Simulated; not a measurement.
# HfZr2Te6: the cost of one run

Computed with an electronic-structure code (DFT PBE, scalar-relativistic, plane waves, PAW, unless a step's input says otherwise).

**1. The system as given**

The structure is trigonal, space group R-3 (No. 148). Conventional cell: a = 6.694 Å, b = 6.694 Å, c = 20.166 Å, α = 90.00°, β = 90.00°, γ = 120.00°. Zr (site symmetry 3) is surrounded by 6 Te at 2.81 Å. Around Hf (site symmetry -3) lie 6 Te at 2.81 Å. Te (site symmetry 1) has 2 Zr at 2.81 Å and 1 Hf at 2.81 Å as nearest neighbours.

Structure file:

```cif
data_structure
_symmetry_space_group_name_H-M 'R-3:H'
_symmetry_Int_Tables_number 148
_cell_length_a 6.6941
_cell_length_b 6.6941
_cell_length_c 20.1664
_cell_angle_alpha 90.000
_cell_angle_beta 90.000
_cell_angle_gamma 120.000
_cell_volume 782.61
loop_
_atom_site_label
_atom_site_type_symbol
_atom_site_symmetry_multiplicity
_atom_site_Wyckoff_symbol
_atom_site_fract_x
_atom_site_fract_y
_atom_site_fract_z
_atom_site_occupancy
Zr1 Zr 6 c 0.66667 0.33333 0.00000 1
Hf1 Hf 3 a 0.00000 0.00000 0.00000 1
Te1 Te 18 f 0.66667 0.00000 0.08440 1
```

The start is an ordering of an alloy on its end members' structure types: elements ordered on the sites of the ZrTe2 type, Hf/Zr on Zr (R-3, No. 148).

**2. Probe: one point on a coarse mesh**

input.yaml

```yaml
crystal:
  lattice:
    - [3.34705983, 1.93242589, 6.72212503]
    - [-3.34705983, 1.93242589, 6.72212503]
    - [0.0, -3.86485179, 6.72212503]
  atoms:
    - { symbol: Zr, position: [0.66666667, 0.66666667, 0.66666667] }
    - { symbol: Zr, position: [0.33333333, 0.33333333, 0.33333333] }
    - { symbol: Hf, position: [0.0, 0.0, 0.0] }
    - { symbol: Te, position: [0.75106271, 0.41772938, 0.08439604] }
    - { symbol: Te, position: [0.08439604, 0.75106271, 0.41772938] }
    - { symbol: Te, position: [0.41772938, 0.08439604, 0.75106271] }
    - { symbol: Te, position: [0.91560396, 0.24893729, 0.58227062] }
    - { symbol: Te, position: [0.24893729, 0.58227062, 0.91560396] }
    - { symbol: Te, position: [0.58227062, 0.91560396, 0.24893729] }
basis:
  ecutwfc: 420
kpoints:
  mp_grid: { grid: [3, 3, 3] }
hamiltonian:
  xc: pbe
scf:
  occupations: { method: gaussian, width: 0.1 }
  lower_state_search: "off"
output:
  forces: true
  stress: true
  eigenvalues: true
```

On the command line:

```console
$ dft run input.yaml --threads 1 --pin off --max-ram 2560MiB --backend cpu --events-out ev --progress --plain --runs-dir out
```

What time and memory should one allow on 1 thread of Intel Xeon Platinum 8259CL at 2.50GHz (Skylake/Cascade Lake), shared host?

About 12 s, with a peak of 0.66 GiB.
